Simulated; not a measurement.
# Al5GaP6: properties of a relaxed candidate, part 2 of 3

Aim: for this structure of Al5GaP6, get its elastic tensor, locate the band edges and the effective masses and see how the gap depends on the level of theory.

DFT PBE, scalar-relativistic, plane waves, PAW. The steps go on from the part before.

## (3) Band edges anywhere in the zone

Contents of input.yaml:

```yaml
crystal:
  lattice:
    - [3.8861607061, -2.89e-08, 0.0]
    - [-1.9430803281, 3.3655139091, 0.0]
    - [0.0, 0.0, 19.1566043]
  atoms:
    - { symbol: Al, position: [0.6666666667, 0.3333333333, 0.166275] }
    - { symbol: Al, position: [0.6666666667, 0.3333333333, 0.499928] }
    - { symbol: Al, position: [0.6666666667, 0.3333333333, 0.833188] }
    - { symbol: Al, position: [0.3333333333, 0.6666666667, 0.999794] }
    - { symbol: Al, position: [0.3333333333, 0.6666666667, 0.666582] }
    - { symbol: Ga, position: [0.3333333333, 0.6666666667, 0.333519] }
    - { symbol: P, position: [0.6666666667, 0.3333333333, 0.291173] }
    - { symbol: P, position: [0.6666666667, 0.3333333333, 0.624847] }
    - { symbol: P, position: [0.6666666667, 0.3333333333, 0.958055] }
    - { symbol: P, position: [0.3333333333, 0.6666666667, 0.124659] }
    - { symbol: P, position: [0.3333333333, 0.6666666667, 0.458522] }
    - { symbol: P, position: [0.3333333333, 0.6666666667, 0.791457] }
basis:
  ecutwfc: 420
kpoints:
  mp_grid: { grid: [12, 12, 2] }
  band_path: { path: [VBM, CBM], npoints: 2 }
hamiltonian:
  xc: pbe
scf:
  occupations: { method: gaussian, width: 0.02 }
output:
  forces: false
  stress: false
  eigenvalues: true
checkpoint:
  read: start.run
  write: ck
  compress: false
  write_wavefunctions: false
  write_every: 100000
```

Launch:

```console
$ dft run input.yaml --threads 4 --pin off --max-ram 8192MiB --backend cpu --events-out ev --progress --plain --runs-dir out
```

Log, shortened:

```text
Warning: checkpoint.read: basis.xc_grid differs: saved 2, current 1 (points along each axis for each point of the dense box; where the key is left out runs that use forces, runs that use the stress, dielectric runs by a finite field, finite-displacement phonons, runs of [...]
Warning: RAYON_NUM_THREADS=4 ignored (pool sized by the plan → 4); use --threads N
[...]
Pseudopotentials: kind: paw
Pseudopotential: Al, paw, valence charge 3, recommended cutoff 420 eV (normal), Al.paw
Pseudopotential: Ga, paw, valence charge 13, recommended cutoff 420 eV (normal), Ga.paw
[...]
NSCF: frozen V_eff on 34 k-points
NSCF: frozen V_eff on 34 k-points
NSCF: frozen V_eff on 34 k-points
NSCF: frozen V_eff on 34 k-points
NSCF: frozen V_eff on 7 k-points
NSCF: frozen V_eff on 11 k-points
NSCF: frozen V_eff on 11 k-points
NSCF: frozen V_eff on 11 k-points
NSCF: frozen V_eff on 11 k-points
NSCF: frozen V_eff on 7 k-points
NSCF: frozen V_eff on 3 k-points
SCF converged after 3 iterations
Free energy (F): -11011.714113 eV
[...]
E sigma→0 (E₀):  -11011.714113 eV
Fermi energy:    6.120969 eV
[...]
--- Band table (eV; the first three rows and the last of 38) ---
[...]
```

It took 38 s on 4 threads of Intel Xeon Platinum 8259CL at 2.50GHz (Skylake/Cascade Lake), shared host; peak memory 0.73 GiB.

start.run is the saved state of the run that this one goes on from.

## (4) Eigenvalues a small step from each edge

input.yaml: that of step 3 with these lines changed.

```diff
@@ -22,3 +22,2 @@
   mp_grid: { grid: [12, 12, 2] }
-  band_path: { path: [VBM, CBM], npoints: 2 }
 hamiltonian:
@@ -31,2 +30,35 @@
   eigenvalues: true
+  eigenstates:
+    kpoints:
+      - [0.0, 0.0, 0.0]
+      - [0.012370034, -0.006185017, 0.0]
+      - [-0.012370034, 0.006185017, 0.0]
+      - [0.0, 0.010712763, 0.0]
+      - [0.0, -0.010712763, 0.0]
+      - [0.0, 0.0, 0.060977365]
+      - [0.0, 0.0, -0.060977365]
+      - [0.008746935, 0.0032016, 0.0]
+      - [-0.008746935, -0.0032016, 0.0]
+      - [0.008746935, -0.004373467, 0.043117509]
+      - [-0.008746935, 0.004373467, -0.043117509]
+      - [0.0, 0.007575068, 0.043117509]
+      - [0.0, -0.007575068, -0.043117509]
+      - [0.007141842, 0.002614096, 0.035205298]
+      - [-0.007141842, -0.002614096, -0.035205298]
+      - [0.0, 0.5, 0.0]
+      - [0.012370034, 0.493814983, 0.0]
+      - [-0.012370034, 0.506185017, 0.0]
+      - [0.0, 0.510712763, 0.0]
+      - [0.0, 0.489287237, 0.0]
+      - [0.0, 0.5, 0.060977365]
+      - [0.0, 0.5, -0.060977365]
+      - [0.008746935, 0.5032016, 0.0]
+      - [-0.008746935, 0.4967984, 0.0]
+      - [0.008746935, 0.495626533, 0.043117509]
+      - [-0.008746935, 0.504373467, -0.043117509]
+      - [0.0, 0.507575068, 0.043117509]
+      - [0.0, 0.492424932, -0.043117509]
+      - [0.007141842, 0.502614096, 0.035205298]
+      - [-0.007141842, 0.497385904, -0.035205298]
+    e_range: [-3.210128, 3.210128]
 checkpoint:
```

Launch:

```console
$ dft run input.yaml --threads 4 --pin off --max-ram 8192MiB --backend cpu --events-out ev --progress --plain --runs-dir out
```

Log:

```text
Warning: checkpoint.read: basis.xc_grid differs: saved 2, current 1 (points along each axis for each point of the dense box; where the key is left out runs that use forces, runs that use the stress, dielectric runs by a finite field, finite-displacement phonons, runs of phonons.displacement_patterns under a GGA or a meta-GGA, phonons by method: dfpt, dielectric runs by the response, runs on support functions, runs on PAW files under a meta-GGA or a hybrid on one, runs at kind: all_electron or under a hybrid on a GGA, runs under a text's formulas of a gradient, and runs on PAW files that evaluate rPW86 or Becke's exchange or LYP's correlation can take a finer level, which can go by the root key accuracy; a number is taken as typed: the saved number, typed, holds this deck to the state's level, where the deck is accepted there); the SCF iterates at this deck's level from the saved density; a trajectory continued from that state goes on on another energy surface; basis.xc_grid: 2, typed and accepted, keeps it on the saved one
Warning: RAYON_NUM_THREADS=4 ignored (pool sized by the plan → 4); use --threads N
[... 10 set-up lines as earlier in the session ...]
Crystal: 12 atoms, lattice volume = 250.548 Å³
Basis set: ecut = 420 eV, 4961 PW (Γ)
Bands: 41, of which v1, the nominal top of the filled ones, is band 29 counted from 1 (28 counted from 0)
[... 2 set-up lines as earlier in the session ...]
k-points: 38 of 288 (time reversal used)
[... 7 set-up lines as earlier in the session ...]
Initial density: read from a saved state, or passed on in memory by an earlier SCF of this step, an earlier step, the calling program or the single point that the run made first
[... 2 set-up lines as earlier in the session ...]
iter 1 solved again at ethr=4.37e-7 eV; its pass at ethr=3.10e-3 eV (dr2=2.53e-4 eV) is discarded
SCF iter   1: F=—  HF=-11011.714080 eV  |F-HF|=—  |Δ(HF+E_count)|=         —  Δρ=4.33e-6  dr2=6.31e-8  ethr=4.37e-7  ⟨swp⟩=4.7  Hψ=13905  notcnv=0
eigensolver tolerance schedule: the retry pair's looser diagonalisation over-reported the residual by 4011.17 of it (diagonalisation noise at 1.30 of the residual, at the tolerance the schedule requests for it); recorded, not acted on — ethr = c·dr2/N_el stays at c = 1.0e-1
preconditioner: auto → Resta (q_TF=auto, 2.138 Å⁻¹)  ε∞=4.2  [insulator: Δε(μ)=1.710 eV  Ē_g=10.065 eV  σ=0.020 eV  W_gap=1.00  n_scr=54 (ndim 8)  ℏωp=17.9 eV  f_vac=0.000  D(μ)=0.00/eV (n_scr^D=0)  ε∞_Penn≈4.2]
SCF iter   2: F=—  HF=-11011.714113 eV  |F-HF|=—  |Δ(HF+E_count)|=   3.37e-5  Δρ=2.32e-6  dr2=1.22e-8  ethr=1.09e-10  ⟨swp⟩=7.9  Hψ=5924  notcnv=0
SCF iter   3: F=-11011.714113 eV  HF=-11011.714113 eV  |F-HF|=1.44e-10  |Δ(HF+E_count)|=   5.90e-9  Δρ=6.78e-7  dr2=2.05e-9  ethr=2.10e-11  ⟨swp⟩=1.0  Hψ=4090  notcnv=0
SCF 1 converged in 3 iterations: F = -11011.714113 eV  dr2 = 2.05e-9
NSCF: frozen V_eff on 30 k-points
SCF converged after 3 iterations
Free energy (F): -11011.714113 eV
Harris-Foulkes:  -11011.714113 eV  (|F-HF|=1.44e-10)
Internal energy: -11011.714113 eV  (E = F + TS)
E sigma→0 (E₀):  -11011.714113 eV
Fermi energy:    6.120969 eV
--- Per-component energies (eV) ---
  E_band       = -59.304451
  E_kinetic    = 651.095665
  E_local      = -4471.598460  (includes V_loc(G=0)·N_el)
  E_nonlocal   = 681.122808
  E_hartree    = 2061.599540
  E_xc         = -636.625640
  E_vxc        = -566.931274  (∫ρ·V_xc dr)
  E_paw        = -7742.921847  (= ΣΔE_a)
  E_vpaw       = -476.193217  (= ΣTr[D̂ρ^β])
  E_aug_tail   = -0.000102  (compensation charges beyond the density's cutoff)
  E_ewald      = -1554.386078
  E_smearing   = -0.000000  (= −TS)
  E_closure    = 0.000000  (closes the sum)
  Σ components = -11011.714113   (vs F -11011.714113, Δ=0.00e0)
--- Band table (eV; the first three rows and the last of 38) ---
  k-point 0: bands = ["-9.0391", "-8.9925", "-8.9925", "-8.9158", "-8.9158", "-6.4531", "-6.1421", "-6.0330", "-5.3465", "-5.2608", "-4.7197", "-0.4989", "0.6107", "0.7960", "3.0654", "3.2479", "4.2448", "4.2448", "4.4235", "4.4235", "4.4829", "4.4829", "4.8744", "4.8744", "4.9667", "4.9667", "5.0886", "5.2660", "5.2660", "7.1737", "7.6691", "7.8649", "8.1733", "8.6585", "8.7947", "9.3450", "9.3450", "9.5465", "9.5465", "9.6115", "9.6115"]
  k-point 1: bands = ["-9.0391", "-8.9925", "-8.9925", "-8.9158", "-8.9158", "-6.4321", "-6.2556", "-5.7874", "-5.6847", "-4.9245", "-4.8740", "-0.2595", "-0.0575", "1.7648", "1.9511", "4.2777", "4.2777", "4.3221", "4.3221", "4.3338", "4.5004", "4.6384", "4.6384", "4.7135", "4.7135", "5.0628", "5.0628", "5.2438", "5.2438", "7.2064", "7.5886", "8.0818", "8.2976", "8.6325", "8.7694", "9.3768", "9.3768", "9.4222", "9.4222", "9.6701", "9.7429"]
  k-point 2: bands = ["-9.0392", "-8.9941", "-8.9902", "-8.9171", "-8.9155", "-6.3823", "-6.0752", "-5.9681", "-5.2862", "-5.2023", "-4.6678", "-0.4449", "0.6355", "0.8262", "2.9825", "3.1603", "3.7331", "3.9674", "4.0107", "4.1195", "4.3092", "4.3650", "4.5661", "4.6107", "4.7532", "4.7915", "4.8806", "5.0343", "5.1904", "7.6525", "8.0774", "8.2521", "8.5078", "8.9879", "9.1304", "9.2452", "9.3177", "9.3910", "9.5124", "9.7524", "9.8208"]
  k-point 37: bands = ["-9.0609", "-8.9881", "-8.9691", "-8.9210", "-8.9181", "-4.2797", "-4.2395", "-4.2375", "-4.2174", "-4.2062", "-4.0897", "-0.7560", "-0.0381", "0.1273", "0.3599", "0.3669", "0.3738", "1.2025", "1.2127", "1.7671", "1.7938", "2.5825", "2.6221", "2.8897", "2.9295", "2.9301", "2.9608", "3.9194", "3.9303", "7.7604", "7.9110", "8.0400", "8.2934", "9.7080", "9.8467", "9.9834", "10.0462", "10.0578", "10.1114", "11.2782", "11.5606"]
```

Wall time 21 s (4 threads of Intel Xeon Platinum 8259CL at 2.50GHz (Skylake/Cascade Lake), shared host); peak memory 0.7 GiB.

The search puts the valence top at k = (0.000, 0.000, 0.000) and the conduction bottom at (0.000, 0.500, 0.000), 1.71 eV apart.

Curvature masses (electron masses; step 0.02 1/Å; n/a where the band is flat or the point is no extremum):

| carrier | band | x | y | z | [110] | [101] | [011] | [111] |
| --- | --- | --- | --- | --- | --- | --- | --- | --- |
| hole | 29 | 1.17 | 1.18 | 2.27 | 1.18 | 1.55 | 1.56 | 1.39 |
| hole | 28 | 0.15 | 0.15 | 2.27 | 0.15 | 0.29 | 0.29 | 0.22 |
| electron | 30 | 0.18 | 2.37 | 0.45 | 0.34 | 0.26 | 1.02 | 0.41 |

Spin-orbit coupling is left out. With atoms this heavy it can split or remix the bands at the edges, so these masses can change.

(Continued in part 3 of 3.)
